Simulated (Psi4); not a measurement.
# SVWN5/def2-SVP (core potential) run of SnNH2F (SMILES [NH2][Sn][F])

Aim: the energy change on altering one bond length of SnNH2F at SVWN5/def2-SVP (core potential), from 2 runs. 

The calculation is run with Psi4 1.11.

4 further runs of the same task are left out: 4 that didn't finish.

## Step 1: The molecule

SnNH2F has 5 atoms, charge 0, and is taken as a singlet. As SMILES, `[NH2][Sn][F]`. The coordinates come from a PBE0-D4/def2-TZVP relaxation. This is one conformer, not always the lowest.

Bond lengths: N1–Sn2 2.003 Å, Sn2–F3 1.951 Å, N1–H4 1.008 Å, N1–H5 1.010 Å. Angles: N1–Sn2–F3 92.0°, Sn2–N1–H4 126.2°, Sn2–N1–H5 121.8°, H4–N1–H5 112.0°.

## Step 2: The energy at SVWN5/def2-SVP (core potential)

File calc.inp:

```
memory 1600 MB

molecule system {
  0 1
  N     -0.57239804     0.93635929    -0.74322928
  Sn     0.64042818    -0.10147829     2.68945822
  F      1.82717619    -3.35596462     1.42542042
  H     -1.41124747     2.58760198    -1.18882671
  H     -0.38966153    -0.20579117    -2.26124628
  units bohr
  symmetry c1
}

set globals {
  basis def2-SVP
  puream true
  e_convergence 1e-09
  d_convergence 1e-08
  scf_type pk
  dft_radial_points 99
  dft_spherical_points 590
}

energy_value = energy("scf", dft_functional={"name": "SVWN5", "x_functionals": {"LDA_X": {}}, "c_functionals": {"LDA_C_VWN": {}}})
```

The run is started by

```
psi4 -n 1 calc.inp calc.out
```

calc.out:

```text
[...]
    !!!  WARNING: ECP capability is in beta. Please check occupations closely.  !!!
[...]
  Running in c1 symmetry.
[...]
  Nuclear repulsion =  125.308125082979871
[...]
  Multiplicity = 1
[...]
  Nalpha       = 20
  Nbeta        = 20
[...]
    Number of basis functions: 64
[...]
   @RKS iter   1:  -368.12288896493914   -1.11880e+00   1.64396e-02 DIIS/ADIIS
[...]
   @RKS iter  13:  -368.60562459541785   -1.19371e-12   4.10953e-09 DIIS
[...]
    Orbital Energies [Eh]
    ---------------------
    Doubly Occupied:
       1A    -24.014114     2A    -13.851628     3A     -4.869443
       4A     -3.257260     5A     -3.253137     6A     -3.248677
       7A     -0.983130     8A     -0.931801     9A     -0.928278
      10A     -0.924482    11A     -0.921989    12A     -0.897168
      13A     -0.736572    14A     -0.445588    15A     -0.434512
      16A     -0.330249    17A     -0.297446    18A     -0.289283
      19A     -0.237699    20A     -0.228070
[...]
  @RKS Final Energy:  -368.60562459541785
   => Energetics <=
    Nuclear Repulsion Energy =            125.3081250829798705
    One-Electron Energy =                -841.9100807598958909
    Two-Electron Energy =                 382.7444092073097863
    DFT Exchange-Correlation Energy =     -34.7480781258115528
    Empirical Dispersion Energy =           0.0000000000000000
    VV10 Nonlocal Energy =                  0.0000000000000000
    Total Energy =                       -368.6056245954178507
[...]
 Multipole Moments:
 ------------------------------------------------------------------------------------
     Multipole            Electronic (a.u.)      Nuclear  (a.u.)        Total (a.u.)
 ------------------------------------------------------------------------------------
 L = 1.  Multiply by 2.5417464519 to convert [e a0] to [Debye]
 Dipole X            :          1.0560902           -1.5252481           -0.4691579
 Dipole Y            :          8.8720749           -7.9012869            0.9707880
 Dipole Z            :         23.1730374          -23.3249492           -0.1519118
 Magnitude           :                                                    1.0888598
[...]
```

It took 12 s on 1 thread of Intel Xeon Platinum 8259CL at 2.50GHz (Skylake/Cascade Lake), shared host; peak memory 0.35 GiB.

## Step 3: The distorted shape

File calc.inp:

```
memory 1600 mb

molecule system {
  N      0.052220    -0.203541    -0.204660
  Sn     0.694020    -0.752741     1.611840
  F      1.322020    -2.474941     0.942940
  H     -0.746800     1.369300    -0.629100
  H      0.148920    -0.807941    -1.007960
  units angstrom
  symmetry c1
  no_reorient
  no_com
}

set {
  basis                def2-SVP
  puream               true
  e_convergence        1e-09
  d_convergence        1e-08
  scf_type             pk
  dft_radial_points    99
  dft_spherical_points 590
}

e_tot, wfn = energy("scf", dft_functional={"name": "SVWN5", "x_functionals": {"LDA_X": {}}, "c_functionals": {"LDA_C_VWN": {}}}, return_wfn=True)
oeprop(wfn, "QUADRUPOLE", "DIPOLE", "MAYER_INDICES")
print_variables()
```

The run is started by

```
psi4 -n 1 calc.inp calc.out
```

calc.out:

```text
[...]
    !!!  WARNING: ECP capability is in beta. Please check occupations closely.  !!!
[...]
  Running in c1 symmetry.
[...]
  Nuclear repulsion =  122.509551932472405
[...]
  Multiplicity = 1
[...]
  Nalpha       = 20
  Nbeta        = 20
[...]
    Number of basis functions: 64
[...]
   @RKS iter   1:  -367.79289319291019   -9.92049e-01   1.77718e-02 DIIS/ADIIS
[...]
   @RKS iter  15:  -368.47338259284783   -2.27374e-12   6.35616e-09 DIIS
[...]
    Orbital Energies [Eh]
    ---------------------
    Doubly Occupied:
       1A    -24.020679     2A    -13.884894     3A     -4.873305
       4A     -3.260340     5A     -3.256789     6A     -3.253583
       7A     -0.988275     8A     -0.935606     9A     -0.931205
      10A     -0.928564    11A     -0.926598    12A     -0.901674
      13A     -0.699107    14A     -0.442755    15A     -0.362061
      16A     -0.316679    17A     -0.302191    18A     -0.292091
      19A     -0.243061    20A     -0.222268
[...]
  @RKS Final Energy:  -368.47338259284783
   => Energetics <=
    Nuclear Repulsion Energy =            122.5095519324724052
    One-Electron Energy =                -836.2528338017642682
    Two-Electron Energy =                 379.8326199408477351
    DFT Exchange-Correlation Energy =     -34.5627206644037059
    Empirical Dispersion Energy =           0.0000000000000000
    VV10 Nonlocal Energy =                  0.0000000000000000
    Total Energy =                       -368.4733825928478268
[...]
 Multipole Moments:
 ------------------------------------------------------------------------------------
     Multipole            Electronic (a.u.)      Nuclear  (a.u.)        Total (a.u.)
 ------------------------------------------------------------------------------------
 L = 1.  Multiply by 2.5417464519 to convert [e a0] to [Debye]
 Dipole X            :        -51.3313472           50.8984126           -0.4329346
 Dipole Y            :         75.9576215          -75.0187238            0.9388977
 Dipole Z            :        -77.2979985           77.2468262           -0.0511723
 Magnitude           :                                                    1.0351714
 L = 2.  Multiply by 1.3450342976 to convert [e a0^2] to [Debye ang]
 Quadrupole XX       :       -123.0900306           96.1516724          -26.9383582
 Quadrupole XY       :        152.4877276         -150.5481958            1.9395318
[...]
```

Run time: 11 s. Hardware: 1 thread of Intel Xeon Platinum 8259CL at 2.50GHz (Skylake/Cascade Lake), shared host; peak memory 0.36 GiB.

## Step 4: Results

Level: SVWN5/def2-SVP (core potential).

| quantity | value |
| --- | --- |
| first shape: total energy | -368.60562 Eh |
| first shape: dipole moment | 2.77 D |
| first shape: HOMO energy | -6.21 eV |
| first shape: LUMO energy | -2.48 eV |
| first shape: HOMO–LUMO gap | 3.73 eV |
| distorted shape: total energy | -368.47338 Eh |
| distorted shape: dipole moment | 2.63 D |
| distorted shape: HOMO energy | -6.05 eV |
| distorted shape: LUMO energy | -3.97 eV |
| distorted shape: HOMO–LUMO gap | 2.08 eV |
| energy change with the N1–H4 bond stretched from 1.008 to 1.815 Å | 3.598 eV |

One bond (distorted shape) is far stretched, which a spin-restricted single reference describes badly; a broken-symmetry solution may lie lower. With the N1–H4 bond stretched from 1.008 to 1.815 Å the energy rises by 3.60 eV (83 kcal/mol). The first shape isn't relaxed at this level, so the change isn't measured from a minimum. A restricted reference can't describe the breaking bond well at this length.
